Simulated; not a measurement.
# BN (wurtzite boron nitride): relaxing cell and atoms and elastic constants, part 2 of 2

Aim: for BN (wurtzite boron nitride), 2 runs in a chain (relaxing cell and atoms and elastic constants).

DFT LDA, scalar-relativistic, plane waves, PAW. The steps go on from the part before.

## Step 3: Elastic constants

It takes the final geometry of step 2.

The input, input.yaml:

```yaml
crystal:
  lattice:
    - [2.5232963582, 0.0, 0.0]
    - [-1.2616481791, 2.1852387475, 0.0]
    - [0.0, 0.0, 4.1751363912]
  atoms:
    - { symbol: B, position: [0.3333333333, 0.6666666667, 4.80036e-05] }
    - { symbol: B, position: [0.6666666667, 0.3333333333, 0.5000480036] }
    - { symbol: "N", position: [0.3333333333, 0.6666666667, 0.3744519964] }
    - { symbol: "N", position: [0.6666666667, 0.3333333333, 0.8744519964] }
scf:
  occupations: { method: fixed }
output:
  forces: true
  stress: true
  eigenvalues: true
hamiltonian:
  xc: lda
kpoints:
  mp_grid: { grid: [12, 12, 8] }
basis:
  ecutwfc: 600
elastic:
  mode: relaxed_ion
```

Launch:

```
dft run input.yaml --threads 4 --pin off --max-ram 9216MiB --backend cpu --events-out ev --progress --plain --runs-dir out
```

The program printed:

```text
Warning: RAYON_NUM_THREADS=4 ignored (pool sized by the plan → 4); use --threads N
Engine: dft, x86_64-unknown-linux-gnu
Pseudopotentials: kind: paw
Pseudopotential: B, paw, valence charge 3, recommended cutoff 420 eV (normal), B.paw
Pseudopotential: N, paw, valence charge 5, recommended cutoff 420 eV (normal), N.paw
Functional definition: SPW92
  exchange = slater_x
  correlation = pw_c
Crystal: 4 atoms, lattice volume = 23.022 Å³
Basis set: ecut = 600 eV, 761 PW (Γ)
Bands: 12, of which v1, the nominal top of the filled ones, is band 8 counted from 1 (7 counted from 0)
Symmetry: 12 space group operations
Space group: P63mc (ITA 186), of the structure as read, at distance tolerance 2.8e-5 Å
k-points: 95 of 1152 (time reversal used)
Non-local potential: B, projectors of the file, l = 0: 2, l = 1: 2, l = 2: 1
Non-local potential: N, projectors of the file, l = 0: 2, l = 1: 2, l = 2: 1
PAW form: soft (Blöchl's): semilocal exchange-correlation on the pseudo side does not see the compensation charge
PAW frozen core: B, regenerated for the run's functional, and the local potential with it (the file was generated under x = pbe(κ = 0.804, μ = 0.2195149727645171), c = pbe(β = 0.06672455060314922))
PAW frozen core: N, regenerated for the run's functional, and the local potential with it (the file was generated under x = pbe(κ = 0.804, μ = 0.2195149727645171), c = pbe(β = 0.06672455060314922))
PAW one-centre angular grid: B, 110 points (default); XC on 64 Gauss nodes
PAW one-centre angular grid: N, 110 points (default); XC on 64 Gauss nodes
Initial density: superposition of atomic densities (neutral atoms: chi_scale 0, normalization atom), corrected by the library's trained network
Initial wavefunctions: pseudopotential atomic-orbital guess
Functional: x = slater, c = lda
SCF iter   1: F=—  HF=-1052.889103 eV  |F-HF|=—  |Δ(HF+E_count)|=         —  Δρ=1.03e-2  dr2=1.82e-2  ethr=1.77e-3  ⟨swp⟩=4.9  Hψ=5460  notcnv=0  defer=171
preconditioner: auto → none  [insulator: Δε(μ)=4.848 eV  Ē_g=17.735 eV  n_scr=2 (ndim 8)  ℏωp=31.0 eV  f_vac=0.000  ε∞_Penn≈4.0]
SCF iter   2: F=—  HF=-1052.883911 eV  |F-HF|=—  |Δ(HF+E_count)|=   5.19e-3  Δρ=4.04e-3  dr2=1.43e-3  ethr=1.14e-4  ⟨swp⟩=2.9  Hψ=2693  notcnv=0  defer=185
SCF iter   3: F=—  HF=-1052.883469 eV  |F-HF|=—  |Δ(HF+E_count)|=   4.43e-4  Δρ=1.69e-3  dr2=1.92e-4  ethr=8.93e-6  ⟨swp⟩=2.0  Hψ=1921  notcnv=0  defer=186
SCF iter   4: F=—  HF=-1052.883415 eV  |F-HF|=—  |Δ(HF+E_count)|=   5.37e-5  Δρ=2.33e-4  dr2=3.34e-6  ethr=1.20e-6  ⟨swp⟩=1.0  Hψ=1140  notcnv=0  defer=31
SCF iter   5: F=—  HF=-1052.883414 eV  |F-HF|=—  |Δ(HF+E_count)|=   1.35e-6  Δρ=1.61e-5  dr2=1.97e-8  ethr=2.09e-8  ⟨swp⟩=2.3  Hψ=1879  notcnv=0
SCF iter   6: F=—  HF=-1052.883414 eV  |F-HF|=—  |Δ(HF+E_count)|=   4.81e-7  Δρ=1.99e-6  dr2=2.25e-10  ethr=1.23e-10  ⟨swp⟩=2.6  Hψ=2017  notcnv=0
SCF iter   7: F=—  HF=-1052.883414 eV  |F-HF|=—  |Δ(HF+E_count)|=  2.05e-12  Δρ=2.71e-7  dr2=4.99e-12  ethr=1.41e-12  ⟨swp⟩=2.2  Hψ=1912  notcnv=0
SCF iter   8: F=-1052.883414 eV  HF=-1052.883414 eV  |F-HF|=2.27e-13  |Δ(HF+E_count)|=  6.82e-13  Δρ=1.55e-8  dr2=1.61e-14  ethr=1.00e-12  ⟨swp⟩=3.6  Hψ=5508  notcnv=0
SCF 1 converged in 8 iterations: F = -1052.883414 eV  dr2 = 1.61e-14
relax step   1: F+E_penalty+E_count = -1052.88341404 eV  Δ(F+E_penalty+E_count) = +0.000e0 eV  max|allowed force component| = 3.427e-4 eV/Å  Δτ_max = 0.0000 Å  (8 SCF iters, accepted)
[... from here on, the SCF cycles and remarks between the steps are left out ...]
relax step   2: F+E_penalty+E_count = -1052.88341404 eV  Δ(F+E_penalty+E_count) = -2.718e-9 eV  max|allowed force component| = 2.246e-4 eV/Å  Δτ_max = 0.0000 Å  (5 SCF iters, accepted)
relax step   3: F+E_penalty+E_count = -1052.88341404 eV  Δ(F+E_penalty+E_count) = -2.045e-9 eV  max|allowed force component| = 7.370e-9 eV/Å  Δτ_max = 0.0000 Å  (4 SCF iters, accepted)
relax step   1: F+E_penalty+E_count = -1052.88224476 eV  Δ(F+E_penalty+E_count) = +0.000e0 eV  max|allowed force component| = 2.189e-2 eV/Å  Δτ_max = 0.0000 Å  (8 SCF iters, accepted)
relax step   2: F+E_penalty+E_count = -1052.88226380 eV  Δ(F+E_penalty+E_count) = -1.904e-5 eV  max|allowed force component| = 4.979e-3 eV/Å  Δτ_max = 0.0009 Å  (7 SCF iters, accepted)
relax step   3: F+E_penalty+E_count = -1052.88226474 eV  Δ(F+E_penalty+E_count) = -9.401e-7 eV  max|allowed force component| = 2.822e-4 eV/Å  Δτ_max = 0.0001 Å  (6 SCF iters, accepted)
relax step   4: F+E_penalty+E_count = -1052.88226475 eV  Δ(F+E_penalty+E_count) = -7.370e-9 eV  max|allowed force component| = 3.281e-5 eV/Å  Δτ_max = 0.0000 Å  (5 SCF iters, accepted)
relax step   1: F+E_penalty+E_count = -1052.88312220 eV  Δ(F+E_penalty+E_count) = +0.000e0 eV  max|allowed force component| = 1.080e-2 eV/Å  Δτ_max = 0.0000 Å  (7 SCF iters, accepted)
relax step   2: F+E_penalty+E_count = -1052.88312706 eV  Δ(F+E_penalty+E_count) = -4.863e-6 eV  max|allowed force component| = 2.456e-4 eV/Å  Δτ_max = 0.0004 Å  (7 SCF iters, accepted)
relax step   3: F+E_penalty+E_count = -1052.88312706 eV  Δ(F+E_penalty+E_count) = -2.358e-9 eV  max|allowed force component| = 5.312e-7 eV/Å  Δτ_max = 0.0000 Å  (4 SCF iters, accepted)
relax step   1: F+E_penalty+E_count = -1052.88312889 eV  Δ(F+E_penalty+E_count) = +0.000e0 eV  max|allowed force component| = 1.050e-2 eV/Å  Δτ_max = 0.0000 Å  (7 SCF iters, accepted)
relax step   2: F+E_penalty+E_count = -1052.88313349 eV  Δ(F+E_penalty+E_count) = -4.609e-6 eV  max|allowed force component| = 2.942e-4 eV/Å  Δτ_max = 0.0004 Å  (7 SCF iters, accepted)
relax step   3: F+E_penalty+E_count = -1052.88313350 eV  Δ(F+E_penalty+E_count) = -4.065e-9 eV  max|allowed force component| = 1.141e-5 eV/Å  Δτ_max = 0.0000 Å  (5 SCF iters, accepted)
relax step   1: F+E_penalty+E_count = -1052.88227375 eV  Δ(F+E_penalty+E_count) = +0.000e0 eV  max|allowed force component| = 2.072e-2 eV/Å  Δτ_max = 0.0000 Å  (8 SCF iters, accepted)
relax step   2: F+E_penalty+E_count = -1052.88229171 eV  Δ(F+E_penalty+E_count) = -1.796e-5 eV  max|allowed force component| = 2.922e-4 eV/Å  Δτ_max = 0.0008 Å  (7 SCF iters, accepted)
relax step   3: F+E_penalty+E_count = -1052.88229171 eV  Δ(F+E_penalty+E_count) = -3.258e-9 eV  max|allowed force component| = 2.250e-6 eV/Å  Δτ_max = 0.0000 Å  (5 SCF iters, accepted)
relax step   1: F+E_penalty+E_count = -1052.88214393 eV  Δ(F+E_penalty+E_count) = +0.000e0 eV  max|allowed force component| = 6.900e-3 eV/Å  Δτ_max = 0.0000 Å  (7 SCF iters, accepted)
relax step   2: F+E_penalty+E_count = -1052.88214581 eV  Δ(F+E_penalty+E_count) = -1.883e-6 eV  max|allowed force component| = 1.677e-4 eV/Å  Δτ_max = 0.0001 Å  (7 SCF iters, accepted)
relax step   3: F+E_penalty+E_count = -1052.88214581 eV  Δ(F+E_penalty+E_count) = -1.114e-9 eV  max|allowed force component| = 9.543e-8 eV/Å  Δτ_max = 0.0000 Å  (4 SCF iters, accepted)
relax step   1: F+E_penalty+E_count = -1052.88309796 eV  Δ(F+E_penalty+E_count) = +0.000e0 eV  max|allowed force component| = 3.017e-3 eV/Å  Δτ_max = 0.0000 Å  (7 SCF iters, accepted)
relax step   2: F+E_penalty+E_count = -1052.88309833 eV  Δ(F+E_penalty+E_count) = -3.647e-7 eV  max|allowed force component| = 3.427e-5 eV/Å  Δτ_max = 0.0001 Å  (6 SCF iters, accepted)
relax step   1: F+E_penalty+E_count = -1052.88310079 eV  Δ(F+E_penalty+E_count) = +0.000e0 eV  max|allowed force component| = 2.167e-3 eV/Å  Δτ_max = 0.0000 Å  (7 SCF iters, accepted)
relax step   2: F+E_penalty+E_count = -1052.88310098 eV  Δ(F+E_penalty+E_count) = -1.927e-7 eV  max|allowed force component| = 5.180e-5 eV/Å  Δτ_max = 0.0000 Å  (6 SCF iters, accepted)
relax step   3: F+E_penalty+E_count = -1052.88310098 eV  Δ(F+E_penalty+E_count) = -1.105e-10 eV  max|allowed force component| = 9.822e-9 eV/Å  Δτ_max = 0.0000 Å  (3 SCF iters, accepted)
relax step   1: F+E_penalty+E_count = -1052.88216758 eV  Δ(F+E_penalty+E_count) = +0.000e0 eV  max|allowed force component| = 3.493e-3 eV/Å  Δτ_max = 0.0000 Å  (7 SCF iters, accepted)
relax step   2: F+E_penalty+E_count = -1052.88216808 eV  Δ(F+E_penalty+E_count) = -5.071e-7 eV  max|allowed force component| = 4.162e-5 eV/Å  Δτ_max = 0.0001 Å  (6 SCF iters, accepted)
relax step   1: F+E_penalty+E_count = -1052.88301095 eV  Δ(F+E_penalty+E_count) = +0.000e0 eV  max|allowed force component| = 1.304e-2 eV/Å  Δτ_max = 0.0000 Å  (8 SCF iters, accepted)
relax step   2: F+E_penalty+E_count = -1052.88301705 eV  Δ(F+E_penalty+E_count) = -6.096e-6 eV  max|allowed force component| = 9.249e-4 eV/Å  Δτ_max = 0.0003 Å  (8 SCF iters, accepted)
relax step   3: F+E_penalty+E_count = -1052.88301708 eV  Δ(F+E_penalty+E_count) = -2.462e-8 eV  max|allowed force component| = 2.348e-5 eV/Å  Δτ_max = 0.0000 Å  (5 SCF iters, accepted)
relax step   1: F+E_penalty+E_count = -1052.88331292 eV  Δ(F+E_penalty+E_count) = +0.000e0 eV  max|allowed force component| = 6.427e-3 eV/Å  Δτ_max = 0.0000 Å  (8 SCF iters, accepted)
relax step   2: F+E_penalty+E_count = -1052.88331445 eV  Δ(F+E_penalty+E_count) = -1.528e-6 eV  max|allowed force component| = 2.516e-4 eV/Å  Δτ_max = 0.0001 Å  (7 SCF iters, accepted)
relax step   3: F+E_penalty+E_count = -1052.88331445 eV  Δ(F+E_penalty+E_count) = -1.775e-9 eV  max|allowed force component| = 3.866e-5 eV/Å  Δτ_max = 0.0000 Å  (6 SCF iters, accepted)
relax step   1: F+E_penalty+E_count = -1052.88331292 eV  Δ(F+E_penalty+E_count) = +0.000e0 eV  max|allowed force component| = 6.427e-3 eV/Å  Δτ_max = 0.0000 Å  (8 SCF iters, accepted)
relax step   2: F+E_penalty+E_count = -1052.88331445 eV  Δ(F+E_penalty+E_count) = -1.528e-6 eV  max|allowed force component| = 2.066e-4 eV/Å  Δτ_max = 0.0001 Å  (7 SCF iters, accepted)
relax step   3: F+E_penalty+E_count = -1052.88331445 eV  Δ(F+E_penalty+E_count) = +8.602e-10 eV  max|allowed force component| = 2.381e-4 eV/Å  Δτ_max = 0.0000 Å  (6 SCF iters, rejected (line search))
relax step   4: F+E_penalty+E_count = -1052.88331445 eV  Δ(F+E_penalty+E_count) = -1.137e-9 eV  max|allowed force component| = 1.075e-5 eV/Å  Δτ_max = 0.0000 Å  (5 SCF iters, accepted)
relax step   1: F+E_penalty+E_count = -1052.88301095 eV  Δ(F+E_penalty+E_count) = +0.000e0 eV  max|allowed force component| = 1.304e-2 eV/Å  Δτ_max = 0.0000 Å  (8 SCF iters, accepted)
relax step   2: F+E_penalty+E_count = -1052.88301707 eV  Δ(F+E_penalty+E_count) = -6.120e-6 eV  max|allowed force component| = 1.493e-4 eV/Å  Δτ_max = 0.0003 Å  (8 SCF iters, accepted)
relax step   3: F+E_penalty+E_count = -1052.88301708 eV  Δ(F+E_penalty+E_count) = -5.152e-10 eV  max|allowed force component| = 3.214e-5 eV/Å  Δτ_max = 0.0000 Å  (5 SCF iters, accepted)
iter 1 solved again at ethr=1.00e-12 eV; its pass at ethr=3.10e-3 eV (dr2=3.67e-14 eV) is discarded
SCF iter   1: F=—  HF=-1052.883017 eV  |F-HF|=—  |Δ(HF+E_count)|=         —  Δρ=1.19e-8  dr2=2.74e-14  ethr=1.00e-12  ⟨swp⟩=2.5  Hψ=22856  notcnv=0  defer=1
SCF iter   2: F=-1052.883017 eV  HF=-1052.883017 eV  |F-HF|=0.00e0  |Δ(HF+E_count)|=  4.55e-13  Δρ=5.25e-9  dr2=4.61e-15  ethr=1.00e-12  ⟨swp⟩=4.1  Hψ=12193  notcnv=0
SCF 52 converged in 2 iterations: F = -1052.883017 eV  dr2 = 4.61e-15
SCF converged after 5 iterations
Free energy (F): -1052.883414 eV
Harris-Foulkes:  -1052.883414 eV  (|F-HF|=0.00e0)
Internal energy: -1052.883414 eV  (E = F + TS)
E sigma→0 (E₀):  -1052.883414 eV
Fermi energy:    11.509922 eV
--- Per-component energies (eV) ---
  E_band       = 54.240360
  E_kinetic    = 373.263135
  E_local      = -349.991481  (includes V_loc(G=0)·N_el)
  E_nonlocal   = 117.877334
  E_hartree    = 96.772195
  E_xc         = -185.881183
  E_vxc        = -232.074703  (∫ρ·V_xc dr)
  E_paw        = -383.122345  (= ΣΔE_a)
  E_vpaw       = -48.378340  (= ΣTr[D̂ρ^β])
  E_aug_tail   = 0.000023  (compensation charges beyond the density's cutoff)
  E_ewald      = -722.052849
  E_core_change = 0.251757  (= ΣΔE_core)
  E_smearing   = -0.000000  (= −TS)
  E_closure    = -0.000000  (closes the sum)
  Σ components = -1052.883414   (vs F -1052.883414, Δ=0.00e0)
--- Forces (eV/Å), atoms counted from 1 ---
  atom   1  B      0.00000000    -0.00000000    -0.00000013
  atom   2  B      0.00000000     0.00000000    -0.00000013
  atom   3  N      0.00000000     0.00000000    -0.00000020
  atom   4  N      0.00000000    -0.00000000    -0.00000020
  max |Σ_I F_I| component: 6.70e-7 eV/Å
--- Stress (GPa, compression-positive) ---
        0.004810      -0.000000      -0.000000
        0.000000       0.004810       0.000000
        0.000000       0.000000      -0.002286
  P = ⅓ Tr σ = 0.0024 GPa (0.024 kbar)
--- Band table (eV; the first three rows and the last of 95) ---
  k-point 0: bands = ["-9.0465", "-4.7093", "0.3145", "9.3230", "9.3230", "11.2149", "11.5099", "11.5099", "19.8660", "19.8660", "20.1450", "21.4327"]
  k-point 1: bands = ["-8.9507", "-5.0803", "0.8540", "9.3912", "9.3912", "10.6901", "11.4053", "11.4053", "19.9819", "19.9819", "20.3608", "21.4174"]
  k-point 2: bands = ["-8.6648", "-5.8869", "2.1590", "9.3506", "9.5902", "9.5902", "11.1203", "11.1203", "20.3138", "20.3138", "20.7646", "21.3737"]
  k-point 94: bands = ["-3.3458", "-3.3458", "2.5551", "2.5551", "3.4861", "3.4861", "8.3778", "8.3778", "21.0071", "21.0071", "21.5885", "21.5885"]
--- Elastic constants: 3 strain directions × 4 members + reference (group order 12) ---
  dense FFT box of the reference and of every strained cell: 24×24×36
  strains applied: 11, 33, 23; error gains: componentwise 1.00 (the most a stress slope's error grows in a printed constant), spectral 1.41 (1 for all six strains in a standard setting)
  reference relaxed by the batch: 3 steps; max|allowed force component| 3.43e-4 eV/Å at the deck's positions, 7.37e-9 at the last accepted step, 3.39e-8 by the solve of record
  largest displacement 6.9e-6 Å; the constants are those of the deck's cell at these positions:
  atoms:
    - { symbol: B, position: [0.33333333333333337, 0.6666666666666667, 4.966815870210948e-5] }
    - { symbol: B, position: [0.6666666666666667, 0.33333333333333337, 0.5000496681587022] }
    - { symbol: N, position: [0.33333333333333337, 0.6666666666666667, 0.3744503318412979] }
    - { symbol: N, position: [0.6666666666666667, 0.33333333333333337, 0.874450331841298] }
  C = ∂σ_k/∂η_j (tension-positive GPa; Voigt order 11 22 33 23 13 12):
       988.184    146.995     64.675      0.000      0.000     -0.000
       146.995    988.184     64.675      0.000      0.000     -0.000
        64.662     64.662   1093.685      0.000      0.000     -0.000
         0.000     -0.000      0.000    345.511      0.000      0.000
        -0.000     -0.000      0.000      0.000    345.511     -0.000
         0.000     -0.000      0.000      0.000      0.000    420.594
  reference stress σ⁰ (GPa):     -0.005     -0.005      0.002     -0.000      0.000      0.000
  C* (energy form; C + prestress term) asymmetry max|C*_kj − C*_jk| = 5.357e-3 GPa — a small one proves nothing (zero by symmetry where the batch's group is 432, −43m or m−3m); a large one is finite-difference/SCF noise where every solve meets its electron count
  moduli (Voigt/Reuss/Hill, GPa): K = 402.52/402.49/402.50   G = 408.57/399.93/404.25   E = 908.58   ν = 0.124
  mechanically stable: yes (min eigenvalue of sym C = 345.51 GPa)
  strain η (Voigt 11):  stress-route row diagonal C_11 = 988.18 GPa, energy-path curvature d²(F+E_count+ΔE)/dδ²/Ω₀ = 988.19 GPa
    cells at ±δ against ±2δ: C11 988.20 and 988.25 GPa, apart by 0.00 % of the column's largest entry
         δ    σ_11 (GPa)             F (eV)   n_scf  n_hpsi   n_pw
    -4.000e-3      -4.0076       -1052.8822647       2   24712    779   relax 4 steps, max|allowed force component| 3.28e-5 eV/Å
    -2.000e-3      -1.9937       -1052.8831271       2   25279    780   relax 3 steps, max|allowed force component| 5.31e-7 eV/Å
     2.000e-3       1.9591       -1052.8831335       2   24575    783   relax 3 steps, max|allowed force component| 1.14e-5 eV/Å
     4.000e-3       3.8983       -1052.8822917       2   24759    784   relax 3 steps, max|allowed force component| 2.25e-6 eV/Å
  strain η (Voigt 33):  stress-route row diagonal C_33 = 1093.68 GPa, energy-path curvature d²(F+E_count+ΔE)/dδ²/Ω₀ = 1093.68 GPa
    cells at ±δ against ±2δ: C33 1093.67 and 1093.64 GPa, apart by 0.00 % of the column's largest entry
         δ    σ_33 (GPa)             F (eV)   n_scf  n_hpsi   n_pw
    -4.000e-3      -4.4330       -1052.8821458       2   11172    783   relax 3 steps, max|allowed force component| 9.54e-8 eV/Å
    -2.000e-3      -2.2003       -1052.8830983       2   10843    783   relax 2 steps, max|allowed force component| 3.43e-5 eV/Å
     2.000e-3       2.1744       -1052.8831010       2   11150    784   relax 3 steps, max|allowed force component| 9.82e-9 eV/Å
     4.000e-3       4.3160       -1052.8821681       2   11046    788   relax 2 steps, max|allowed force component| 4.16e-5 eV/Å
  strain η (Voigt 23):  stress-route row diagonal C_44 = 345.51 GPa, energy-path curvature d²(F+E_count+ΔE)/dδ²/Ω₀ = 345.52 GPa
    cells at ±δ against ±2δ: C44 345.51 and 345.50 GPa, apart by 0.00 % of the column's largest entry
         δ    σ_23 (GPa)             F (eV)   n_scf  n_hpsi   n_pw
    -4.000e-3      -1.3820       -1052.8830171       2   37597    784   relax 3 steps, max|allowed force component| 2.35e-5 eV/Å
    -2.000e-3      -0.6910       -1052.8833144       2   36642    783   relax 3 steps, max|allowed force component| 3.87e-5 eV/Å
     2.000e-3       0.6910       -1052.8833144       2   36817    783   relax 4 steps, max|allowed force component| 1.07e-5 eV/Å
     4.000e-3       1.3820       -1052.8830171       2   37141    784   relax 3 steps, max|allowed force component| 3.21e-5 eV/Å
```

Run time: 46 s. Hardware: 4 threads of Intel Xeon 6975P-C (Granite Rapids), shared host; peak memory 0.55 GiB.

Derived from the tensor and the density, 3.580 g/cm³, with v_l = √((B+4G/3)/ρ), v_t = √(G/ρ), v_m = [(2/v_t³+1/v_l³)/3]^(−1/3) and Θ = (ħ/k_B)·v_m·(6π²n/V)^(1/3):

| quantity | value |
| --- | --- |
| bulk modulus B | 402.5 GPa |
| shear modulus G | 404.3 GPa |
| B/G | 1.00 |
| universal anisotropy index | 0.11 |
| sound speeds v_l, v_t | 16217, 10626 m/s |
| Debye temperature Θ | 1934 K |

Young's modulus by Cartesian direction:

| direction | E (GPa) |
| --- | --- |
| (1, 0, 0) | 964 |
| (0, 1, 0) | 964 |
| (0, 0, 1) | 1086 |
| (1, 1, 0) | 964 |
| (1, 0, 1) | 842 |
| (0, 1, 1) | 842 |
| (1, 1, 1) | 845 |

## Step 4: Summary of results

This closing draws on all 2 parts.

| step | volume (Å³/atom) | pressure (GPa) | energy (eV) | gap on the mesh (eV) | time |
| --- | --- | --- | --- | --- | --- |
| 2 | 5.76 | 0.0 | -1052.883 | 4.93 | 4.5 s |

```
                    quantity                                                                       value
        relaxed cell, step 2  a = 2.523 Å, b = 2.523 Å, c = 4.175 Å, α = 90.00°, β = 90.00°, γ = 120.00°
 C11, C12, C44 (relaxed-ion)                                                           988, 147, 346 GPa
 C33, C13, C66 (relaxed-ion)                                                           1094, 65, 421 GPa
B, G, E (Hill) (relaxed-ion)                                                           403, 404, 909 GPa
 Poisson ratio (relaxed-ion)                                                                        0.12
           Debye temperature                                                                      1934 K
```

In words: The tensor is positive definite (least eigenvalue 346 GPa), so the crystal resists every homogeneous strain. B/G = 1.00 lies under 1.75, which by Pugh's rule of thumb suggests brittle behaviour; Young's modulus ranges from about 840 to 1086 GPa with direction.

These are semilocal Kohn-Sham gaps, which aren't the measured quantity. Such gaps usually fall short of the measured ones.
